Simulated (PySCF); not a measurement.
# [Ce(OCH3)2]2+: from a template to the relaxed complex

What shape and bonds does [Ce(OCH3)2]2+ have? It is relaxed from a template within its point group. It is a constructed species; whether it can be made isn't addressed.

Program: PySCF 2.14.0. Level of theory: PBE0, Ce lcecp-2-SVP with ECP46, O def2-SVP, C def2-SVP, H def2-SVP; scalar-relativistic core potentials, no spin–orbit coupling. These are calculated values, not measurements.

1 further run of the same task is left out (for a known fault of the program).

**1. Where the work starts**

11 atoms, charge 2, spin multiplicity 1.

Bond lengths: Ce1–O2 2.022 Å, Ce1–O7 2.022 Å, O2–C3 1.410 Å, C3–H4 1.090 Å, C3–H5 1.090 Å, C3–H6 1.090 Å, O7–C8 1.410 Å, C8–H9 1.090 Å, C8–H10 1.090 Å, C8–H11 1.090 Å. Angles: O2–Ce1–O7 131.8°, Ce1–O2–C3 180.0°, O2–C3–H4 109.5°, O2–C3–H5 109.5°, O2–C3–H6 109.5°, H4–C3–H5 109.5°, H4–C3–H6 109.5°, H5–C3–H6 109.5°, Ce1–O7–C8 180.0°, O7–C8–H9 109.5°, O7–C8–H10 109.5°, O7–C8–H11 109.5°, H9–C8–H10 109.5°, H9–C8–H11 109.5°, H10–C8–H11 109.5°.

Geometry (Å):

| atom | x (Å) | y (Å) | z (Å) |
| --- | --- | --- | --- |
| Ce1 | 0.00000 | 0.00000 | 0.00000 |
| O2 | 1.84590 | 0.00000 | 0.82610 |
| C3 | 3.13290 | 0.00000 | 1.40210 |
| H4 | 3.88430 | 0.00000 | 0.61240 |
| H5 | 3.25460 | 0.89000 | 2.01950 |
| H6 | 3.25460 | -0.89000 | 2.01950 |
| O7 | -1.84590 | 0.00000 | 0.82610 |
| C8 | -3.13290 | 0.00000 | 1.40210 |
| H9 | -3.88430 | 0.00000 | 0.61240 |
| H10 | -3.25460 | -0.89000 | 2.01950 |
| H11 | -3.25460 | 0.89000 | 2.01950 |

Formal oxidation states: Ce +4. The 4f shell is empty and lies in the core potential.

**2. SCF at the start, singlet**

The input, run.py (the lines that set the calculation):

```python
mol = gto.M(atom='''
Ce     0.00000     0.00000     0.00000
O      1.84590     0.00000     0.82610
C      3.13290     0.00000     1.40210
H      3.88430     0.00000     0.61240
H      3.25460     0.89000     2.01950
H      3.25460    -0.89000     2.01950
O     -1.84590     0.00000     0.82610
C     -3.13290     0.00000     1.40210
H     -3.88430     0.00000     0.61240
H     -3.25460    -0.89000     2.01950
H     -3.25460     0.89000     2.01950''',
    basis={'Ce': 'lcecp-2-SVP', 'O': 'def2-SVP', 'C': 'def2-SVP', 'H': 'def2-SVP'},
    ecp={'Ce': 'lcecp-2-SVP'},
    charge=2, spin=0)
mf = dft.RKS(mol, xc='PBE0')
mf.grids.atom_grid = (50, 194)  # f atoms: unpruned, at least (60, 302)
mf = mf.density_fit()  # fitting sets: Ce AutoAux, O def2-universal-JKFIT, C def2-universal-JKFIT, H def2-universal-JKFIT
mf.conv_tol = 1e-08; mf.max_cycle = 55
mf.kernel(dm0)  # dm0: free metal ions and neutral atoms
```

Started as:

```
> OMP_NUM_THREADS=2 python run.py
```

The program printed:

```text
init E= -267.645269984438
cycle= 1 E= -267.456580692089  delta_E= 0.189  |g|= 1.27  |ddm|= 3.17
cycle= 2 E= -261.065973566481  delta_E= 6.39  |g|=  4.6  |ddm|= 5.25
cycle= 3 E= -267.721791654423  delta_E= -6.66  |g|= 0.416  |ddm|= 5.07
cycle= 4 E= -267.776824721178  delta_E= -0.055  |g|= 0.223  |ddm|= 0.774
cycle= 5 E= -267.790560472222  delta_E= -0.0137  |g|= 0.0416  |ddm|= 0.209
cycle= 6 E= -267.790992688385  delta_E= -0.000432  |g|= 0.011  |ddm|= 0.0409
cycle= 7 E= -267.791018363742  delta_E= -2.57e-05  |g|= 0.00314  |ddm|= 0.0078
cycle= 8 E= -267.791020801698  delta_E= -2.44e-06  |g|= 0.000406  |ddm|= 0.00262
cycle= 9 E= -267.791020841911  delta_E= -4.02e-08  |g|= 4.71e-05  |ddm|= 0.000411
cycle= 10 E= -267.791020842459  delta_E= -5.48e-10  |g|= 2.03e-05  |ddm|= 6.18e-05
Extra cycle  E= -267.791020842094  delta_E= 3.65e-10  |g|= 4.55e-05  |ddm|= 4.45e-05
converged SCF energy = -267.791020842094
```

Run time: 4.5 s. Hardware: 2 threads of Arm Neoverse V2, shared host; peak memory 0.72 GiB.

Read off: E = -267.791021 Eh, frontier levels not given, since the 4f levels lie in the core, Mulliken charge on Ce1 +2.04 e. The large-core potential holds the 4f shell empty.

**3. Relaxation, singlet**


The input, run.py (the lines that set the calculation):

```python
mol = gto.M(atom='''
Ce     0.00000     0.00000    -0.34392
O      1.84590     0.00000     0.48218
C      3.13290     0.00000     1.05818
H      3.88430     0.00000     0.26848
H      3.25460     0.89000     1.67558
H      3.25460    -0.89000     1.67558
O     -1.84590     0.00000     0.48218
C     -3.13290     0.00000     1.05818
H     -3.88430     0.00000     0.26848
H     -3.25460    -0.89000     1.67558
H     -3.25460     0.89000     1.67558''',
    basis={'Ce': 'lcecp-2-SVP', 'O': 'def2-SVP', 'C': 'def2-SVP', 'H': 'def2-SVP'},
    ecp={'Ce': 'lcecp-2-SVP'},
    charge=2, spin=0)
mf = dft.RKS(mol, xc='PBE0')
mf.grids.atom_grid = (50, 194)  # f atoms: unpruned, at least (60, 302)
mf = mf.density_fit()  # fitting sets: Ce AutoAux, O def2-universal-JKFIT, C def2-universal-JKFIT, H def2-universal-JKFIT
mf.conv_tol = 1e-08; mf.max_cycle = 55
mf.kernel(dm0)  # dm0: an SCF of this state at this start
# quasi-Newton relaxation in Cartesian coordinates to a largest gradient under 0.00045 Eh/bohr, steps kept in the point group
```

Started as:

```
> OMP_NUM_THREADS=2 python run.py
```

No log is kept here; the results follow.

Run time: 78 s. Hardware: 2 threads of Arm Neoverse V2, shared host.

Along the way:

| step | energy from step 1 (eV) | largest force component (eV/Å) |
| --- | --- | --- |
| 1 | 0.0000 | 2.6869 |
| 2 | -0.2308 | 0.7359 |
| 3 | -0.3518 | 0.9861 |
| 4 | -0.4854 | 0.7522 |
| 5 | -0.5694 | 0.4153 |
| 6 | -0.5970 | 0.3206 |
| 7 | -0.6337 | 0.2801 |
| 8 | -0.6631 | 0.2853 |
| 9 | -0.6879 | 0.2239 |
| 10 | -0.6999 | 0.0680 |
| 11 | -0.7025 | 0.1056 |
| 12 | -0.7030 | 0.0931 |
| 13 | -0.7037 | 0.0377 |
| 14 | -0.7038 | 0.0167 |

Close pairs (by a distance rule), those that changed most:

| bond | before (Å) | after (Å) | change (Å) |
| --- | --- | --- | --- |
| Ce1–O2 | 2.022 | 1.926 | -0.097 |
| Ce1–O7 | 2.022 | 1.926 | -0.097 |
| Ce1–C3 | 3.432 | 3.367 | -0.066 |
| Ce1–C8 | 3.432 | 3.367 | -0.066 |
| O2–C3 | 1.410 | 1.449 | +0.039 |
| O7–C8 | 1.410 | 1.449 | +0.039 |
| C3–H5 | 1.090 | 1.098 | +0.008 |
| C3–H6 | 1.090 | 1.098 | +0.008 |

It ends in C2v at E = -267.816884 Eh.

| atom | x (Å) | y (Å) | z (Å) |
| --- | --- | --- | --- |
| Ce1 | 0.00000 | 0.00000 | -1.07907 |
| O2 | 1.50793 | 0.00000 | 0.11855 |
| C3 | 2.50649 | 0.00000 | 1.16861 |
| H4 | 3.49464 | 0.00000 | 0.69021 |
| H5 | 2.35870 | 0.90381 | 1.77509 |
| H6 | 2.35870 | -0.90381 | 1.77509 |
| O7 | -1.50793 | 0.00000 | 0.11855 |
| C8 | -2.50649 | 0.00000 | 1.16861 |
| H9 | -3.49464 | 0.00000 | 0.69021 |
| H10 | -2.35870 | -0.90381 | 1.77509 |
| H11 | -2.35870 | 0.90381 | 1.77509 |

**4. The relaxed geometry turned into its symmetry frame**

The input, run.py (the lines that set the calculation):

```python
mol = gto.M(atom='''
Ce     0.00000     0.00000    -0.53148
O      1.50793     0.00000     0.66614
C      2.50649     0.00000     1.71620
H      3.49464     0.00000     1.23779
H      2.35870     0.90381     2.32268
H      2.35870    -0.90381     2.32268
O     -1.50793     0.00000     0.66614
C     -2.50649     0.00000     1.71620
H     -3.49464     0.00000     1.23779
H     -2.35870    -0.90381     2.32268
H     -2.35870     0.90381     2.32268''',
    basis={'Ce': 'lcecp-2-SVP', 'O': 'def2-SVP', 'C': 'def2-SVP', 'H': 'def2-SVP'},
    ecp={'Ce': 'lcecp-2-SVP'},
    charge=2, spin=0)
mf = dft.RKS(mol, xc='PBE0')
mf.grids.atom_grid = (50, 194)  # f atoms: unpruned, at least (60, 302)
mf = mf.density_fit()  # fitting sets: Ce AutoAux, O def2-universal-JKFIT, C def2-universal-JKFIT, H def2-universal-JKFIT
mf.conv_tol = 1e-08; mf.max_cycle = 55
mf.kernel(dm0)  # dm0: free metal ions and neutral atoms
```

Started as:

```
> OMP_NUM_THREADS=2 python run.py
```

The program printed:

```text
init E= -267.626387671774
cycle= 1 E= -267.487643638312  delta_E= 0.139  |g|= 1.28  |ddm|= 3.23
cycle= 2 E= -262.563752305245  delta_E= 4.92  |g|= 4.38  |ddm|= 5.11
cycle= 3 E= -267.758784732217  delta_E= -5.2  |g|=  0.4  |ddm|= 4.91
cycle= 4 E= -267.806895814562  delta_E= -0.0481  |g|= 0.192  |ddm|= 0.665
cycle= 5 E= -267.81660500917  delta_E= -0.00971  |g|= 0.031  |ddm|= 0.176
cycle= 6 E= -267.816876910562  delta_E= -0.000272  |g|= 0.0055  |ddm|= 0.0362
cycle= 7 E= -267.816883866868  delta_E= -6.96e-06  |g|= 0.00115  |ddm|= 0.00482
cycle= 8 E= -267.816884157819  delta_E= -2.91e-07  |g|= 0.00022  |ddm|= 0.00101
cycle= 9 E= -267.816884171609  delta_E= -1.38e-08  |g|= 3.59e-05  |ddm|= 0.0003
cycle= 10 E= -267.816884171978  delta_E= -3.68e-10  |g|= 8.54e-06  |ddm|= 4.31e-05
Extra cycle  E= -267.816884171939  delta_E= 3.87e-11  |g|= 1.68e-05  |ddm|= 1.74e-05
converged SCF energy = -267.816884171939
```

Run time: 3.4 s. Hardware: 2 threads of Arm Neoverse V2, shared host.

It gives: E = -267.816884 Eh, frontier levels not given, since the 4f levels lie in the core, Mulliken charge on Ce1 +1.93 e. The large-core potential holds the 4f shell empty.

**5. Harmonic vibrations**

Edit run.py (the lines that set the calculation) of step 4 so:

```diff
@@ -18,3 +18,4 @@
 mf = mf.density_fit()  # fitting sets: Ce AutoAux, O def2-universal-JKFIT, C def2-universal-JKFIT, H def2-universal-JKFIT
-mf.conv_tol = 1e-08; mf.max_cycle = 55
-mf.kernel(dm0)  # dm0: free metal ions and neutral atoms
+mf.conv_tol = 1e-10; mf.max_cycle = 55
+mf.kernel(dm0)  # dm0: the density of the relaxed state
+# Hessian and dipole derivatives by central differences of gradients, 0.02 bohr
```

Started as:

```
> OMP_NUM_THREADS=2 python run.py
```

The driver keeps no SCF log for this step, only its results.

It took 2.3 min on 2 threads of Arm Neoverse V2, shared host.

Point group C2v; negative numbers are unstable modes, and those under 60 cm⁻¹ are near the numerical noise:

| cm⁻¹ | km/mol | symmetry |
| --- | --- | --- |
| -52 | 0.0 | a2 |
| -49 | 0.2 | b2 |
| 84 | 1.7 | a1 |
| 179 | 28.4 | b1 |
| 215 | 0.0 | a2 |
| 254 | 70.6 | b2 |
| 291 | 26.5 | a1 |
| 541 | 30.3 | b1 |
| 542 | 0.0 | a1 |
| 1025 | 484.7 | b1 |
| 1072 | 152.3 | a1 |
| 1134 | 0.0 | a2 |
| 1135 | 4.1 | b2 |
| 1136 | 14.9 | b1 |
| 1137 | 1.1 | a1 |
| 1432 | 8.4 | b1 |
| 1434 | 41.6 | a1 |
| 1439 | 0.0 | a2 |
| 1440 | 64.1 | b2 |
| 1442 | 5.7 | b1 |
| 1445 | 2.1 | a1 |
| 3079 | 13.7 | b1 |
| 3080 | 7.0 | a1 |
| 3214 | 0.0 | a2 |
| 3214 | 11.7 | b2 |
| 3222 | 3.8 | b1 |
| 3222 | 8.4 | a1 |

**6. Displaced along the imaginary mode**

Steps are kept in the start's point group, C2.

The input, run.py (the lines that set the calculation):

```python
mol = gto.M(atom='''
Ce     0.00000     0.00000    -0.53148
O      1.50793    -0.00827     0.66614
C      2.50649    -0.00829     1.71620
H      3.49464     0.22936     1.23779
H      2.20829     0.77068     2.47152
H      2.50912    -1.03693     2.17383
O     -1.50793     0.00827     0.66614
C     -2.50649     0.00829     1.71620
H     -3.49464    -0.22936     1.23779
H     -2.20829    -0.77068     2.47152
H     -2.50912     1.03693     2.17383''',
    basis={'Ce': 'lcecp-2-SVP', 'O': 'def2-SVP', 'C': 'def2-SVP', 'H': 'def2-SVP'},
    ecp={'Ce': 'lcecp-2-SVP'},
    charge=2, spin=0)
mf = dft.RKS(mol, xc='PBE0')
mf.grids.atom_grid = (50, 194)  # f atoms: unpruned, at least (60, 302)
mf = mf.density_fit()  # fitting sets: Ce AutoAux, O def2-universal-JKFIT, C def2-universal-JKFIT, H def2-universal-JKFIT
mf.conv_tol = 1e-08; mf.max_cycle = 55
mf.kernel(dm0)  # dm0: an SCF of this state at this start
# quasi-Newton relaxation in Cartesian coordinates to a largest gradient under 0.00045 Eh/bohr, steps kept in the point group
```

Started as:

```
> OMP_NUM_THREADS=2 python run.py
```

No log is kept here; the results follow.

Wall time 20 s (2 threads of Arm Neoverse V2, shared host).

Relaxation path:

| step | energy from step 1 (eV) | largest force component (eV/Å) |
| --- | --- | --- |
| 1 | 0.0000 | 0.8118 |
| 2 | -0.0710 | 0.0534 |
| 3 | -0.0718 | 0.0355 |
| 4 | -0.0719 | 0.0067 |

Close pairs (by a distance rule), those that changed most:

| bond | before (Å) | after (Å) | change (Å) |
| --- | --- | --- | --- |
| C3–H6 | 1.126 | 1.099 | -0.027 |
| C8–H11 | 1.126 | 1.099 | -0.027 |
| C3–H5 | 1.125 | 1.098 | -0.027 |
| C8–H10 | 1.125 | 1.098 | -0.027 |
| C3–H4 | 1.123 | 1.098 | -0.025 |
| C8–H9 | 1.123 | 1.098 | -0.025 |
| Ce1–C3 | 3.367 | 3.366 | -0.001 |
| Ce1–C8 | 3.367 | 3.366 | -0.001 |

It ends in C2 at E = -267.816913 Eh.

```
Ce    0.0000    0.0000   -0.5318
O     1.5076   -0.0092    0.6663
C     2.5048   -0.0095    1.7165
H     3.4733    0.2272    1.2570
H     2.2194    0.7462    2.4606
H     2.5179   -1.0126    2.1652
O    -1.5076    0.0092    0.6663
C    -2.5048    0.0095    1.7165
H    -3.4733   -0.2272    1.2570
H    -2.2194   -0.7462    2.4606
H    -2.5179    1.0126    2.1652
```

**7. The relaxed geometry turned into its symmetry frame**

The input, run.py (the lines that set the calculation):

```python
mol = gto.M(atom='''
Ce     0.00000     0.00000    -0.53163
O      1.50762    -0.00918     0.66642
C      2.50478    -0.00954     1.71668
H      3.47334     0.22716     1.25718
H      2.21939     0.74618     2.46081
H      2.51787    -1.01255     2.16537
O     -1.50762     0.00918     0.66642
C     -2.50478     0.00954     1.71668
H     -3.47334    -0.22716     1.25718
H     -2.21939    -0.74618     2.46081
H     -2.51787     1.01255     2.16537''',
    basis={'Ce': 'lcecp-2-SVP', 'O': 'def2-SVP', 'C': 'def2-SVP', 'H': 'def2-SVP'},
    ecp={'Ce': 'lcecp-2-SVP'},
    charge=2, spin=0)
mf = dft.RKS(mol, xc='PBE0')
mf.grids.atom_grid = (50, 194)  # f atoms: unpruned, at least (60, 302)
mf = mf.density_fit()  # fitting sets: Ce AutoAux, O def2-universal-JKFIT, C def2-universal-JKFIT, H def2-universal-JKFIT
mf.conv_tol = 1e-08; mf.max_cycle = 55
mf.kernel(dm0)  # dm0: free metal ions and neutral atoms
```

Started as:

```
> OMP_NUM_THREADS=2 python run.py
```

The program printed:

```text
init E= -267.627942873889
cycle= 1 E= -267.487998901283  delta_E= 0.14  |g|= 1.28  |ddm|= 3.23
cycle= 2 E= -262.569157662403  delta_E= 4.92  |g|= 4.38  |ddm|= 5.11
cycle= 3 E= -267.758801715268  delta_E= -5.19  |g|=  0.4  |ddm|=  4.9
cycle= 4 E= -267.806936118644  delta_E= -0.0481  |g|= 0.192  |ddm|= 0.665
cycle= 5 E= -267.816633714747  delta_E= -0.0097  |g|= 0.031  |ddm|= 0.176
cycle= 6 E= -267.816905849906  delta_E= -0.000272  |g|= 0.0055  |ddm|= 0.0362
cycle= 7 E= -267.816912806557  delta_E= -6.96e-06  |g|= 0.00114  |ddm|= 0.00483
cycle= 8 E= -267.8169130969  delta_E= -2.9e-07  |g|= 0.000221  |ddm|= 0.00102
cycle= 9 E= -267.816913110853  delta_E= -1.4e-08  |g|= 3.56e-05  |ddm|= 0.000301
cycle= 10 E= -267.816913111217  delta_E= -3.64e-10  |g|= 8.55e-06  |ddm|= 4.28e-05
Extra cycle  E= -267.816913111177  delta_E= 3.99e-11  |g|= 1.69e-05  |ddm|= 1.74e-05
converged SCF energy = -267.816913111177
```

Run time: 3 s. Hardware: 2 threads of Arm Neoverse V2, shared host.

Read off: E = -267.816913 Eh, frontier levels not given, since the 4f levels lie in the core, Mulliken charge on Ce1 +1.93 e. The large-core potential holds the 4f shell empty.

**8. Frequencies and infrared intensities**

Edit run.py (the lines that set the calculation) of step 7 so:

```diff
@@ -18,3 +18,4 @@
 mf = mf.density_fit()  # fitting sets: Ce AutoAux, O def2-universal-JKFIT, C def2-universal-JKFIT, H def2-universal-JKFIT
-mf.conv_tol = 1e-08; mf.max_cycle = 55
-mf.kernel(dm0)  # dm0: free metal ions and neutral atoms
+mf.conv_tol = 1e-10; mf.max_cycle = 55
+mf.kernel(dm0)  # dm0: the density of the relaxed state
+# Hessian and dipole derivatives by central differences of gradients, 0.02 bohr
```

Started as:

```
> OMP_NUM_THREADS=2 python run.py
```

The driver keeps no SCF log for this step, only its results.

Run time: 2.8 min. Hardware: 2 threads of Arm Neoverse V2, shared host.

Point group C2; negative numbers are unstable modes, and those under 60 cm⁻¹ are near the numerical noise:

| cm⁻¹ | km/mol | symmetry |
| --- | --- | --- |
| -43 | 0.0 | a |
| -43 | 0.1 | b |
| 84 | 1.6 | a |
| 178 | 28.2 | b |
| 215 | 0.0 | a |
| 253 | 70.5 | b |
| 292 | 26.6 | a |
| 542 | 31.0 | b |
| 543 | 0.0 | a |
| 1027 | 477.5 | b |
| 1074 | 152.7 | a |
| 1135 | 2.4 | a |
| 1135 | 5.7 | b |
| 1137 | 12.2 | b |
| 1138 | 0.3 | a |
| 1433 | 12.5 | b |
| 1434 | 39.4 | a |
| 1439 | 1.1 | a |
| 1439 | 49.8 | b |
| 1443 | 19.7 | b |
| 1446 | 0.5 | a |
| 3078 | 14.8 | b |
| 3078 | 6.7 | a |
| 3212 | 12.4 | b |
| 3212 | 0.6 | a |
| 3222 | 4.9 | b |
| 3222 | 6.7 | a |

**9. Charges, bond orders and levels**

The input, run.py (the lines that set the calculation):

```python
mol = gto.M(atom='''
Ce     0.00000     0.00000    -0.53179
O      1.50762    -0.00918     0.66626
C      2.50478    -0.00954     1.71652
H      3.47334     0.22716     1.25702
H      2.21939     0.74618     2.46064
H      2.51787    -1.01255     2.16521
O     -1.50762     0.00918     0.66626
C     -2.50478     0.00954     1.71652
H     -3.47334    -0.22716     1.25702
H     -2.21939    -0.74618     2.46064
H     -2.51787     1.01255     2.16521''',
    basis={'Ce': 'lcecp-2-SVP', 'O': 'def2-SVP', 'C': 'def2-SVP', 'H': 'def2-SVP'},
    ecp={'Ce': 'lcecp-2-SVP'},
    charge=2, spin=0)
mf = dft.RKS(mol, xc='PBE0')
mf.grids.atom_grid = (75, 302)  # f atoms: unpruned, at least (60, 302)
mf = mf.density_fit()  # fitting sets: Ce AutoAux, O def2-universal-JKFIT, C def2-universal-JKFIT, H def2-universal-JKFIT
mf.conv_tol = 1e-09; mf.max_cycle = 55
mf.kernel(dm0)  # dm0: the density of the relaxed state
```

Started as:

```
> OMP_NUM_THREADS=2 python run.py
```

The program printed:

```text
init E= -267.816854923154
cycle= 1 E= -267.816854923875  delta_E= -7.2e-10  |g|= 0.000168  |ddm|= 0.000394
cycle= 2 E= -267.816854894111  delta_E= 2.98e-08  |g|= 0.000405  |ddm|= 0.000399
cycle= 3 E= -267.816854930069  delta_E= -3.6e-08  |g|= 1.34e-05  |ddm|= 0.000285
cycle= 4 E= -267.816854930106  delta_E= -3.67e-11  |g|= 2.5e-06  |ddm|= 1.15e-05
Extra cycle  E= -267.816854930104  delta_E= 2.05e-12  |g|= 4.03e-06  |ddm|= 6.1e-06
converged SCF energy = -267.816854930104
```

Wall time 27 s (2 threads of Arm Neoverse V2, shared host).

Read off: E = -267.816855 Eh, frontier levels not given, since the 4f levels lie in the core, Mulliken charge on Ce1 +1.93 e, largest force component 0.008 eV/Å. The large-core potential holds the 4f shell empty.

Löwdin charges:

| atom | value (e) |
| --- | --- |
| Ce1 | 1.84 |
| O2 | -0.26 |
| C3 | 0.12 |
| H4 | 0.07 |
| H5 | 0.07 |
| H6 | 0.07 |
| O7 | -0.26 |
| C8 | 0.12 |
| H9 | 0.07 |
| H10 | 0.07 |
| H11 | 0.07 |

Mulliken charges: Ce1 +1.93, O2 -0.48, C3 +0.09, H4 +0.14, H5 +0.14, H6 +0.14, O7 -0.48, C8 +0.09, H9 +0.14, H10 +0.14, H11 +0.14 e.

Contacts (the nearest donor of each ligand) and Mayer bond orders:

| contact | distance (Å) | bond order |
| --- | --- | --- |
| Ce1–O2 (OCH3) | 1.926 | 1.46 |
| Ce1–O7 (OCH3) | 1.926 | 1.46 |

Mulliken populations of Ce1 outside the core potential: s 2.06, p 6.03, d 1.82, f 0.16.

**10. Results**

| quantity | value |
| --- | --- |
| state and point group | singlet, C2 |
| first geometry: modes | -52 to 3222 cm⁻¹, 2 unstable |
| first geometry: strongest infrared band (modes within 1.5 cm⁻¹ summed) | 1025 cm⁻¹ (485 km/mol) |
| modes | -43 to 3222 cm⁻¹, 2 unstable |
| strongest infrared band (modes within 1.5 cm⁻¹ summed) | 1027 cm⁻¹ (478 km/mol) |
| metal–ligand contacts | 1.93 Å |
| frontier levels | frontier levels not given, since the 4f levels lie in the core |
| dipole about the centre of mass | 0.87 D |
| mean polarisability | 8.6 Å³ |

**Reading.** At the first geometry 2 modes are unstable, within the noise, so a saddle point isn't shown; the molecule was then pushed along the lowest one and relaxed again. At the final geometry 2 modes are unstable, within the noise, so a saddle point isn't shown. The metal carries +1.84 e by Löwdin's partition against a formal +4, and bond orders to the nearest donors reach 1.46. Both measures hang on the basis. Leaving the first, C2v structure gained 0.00 eV and gave C2. One start shape was tried, so another isomer may lie lower. The bases are small and lack diffuse functions. Spin–orbit coupling is left out.
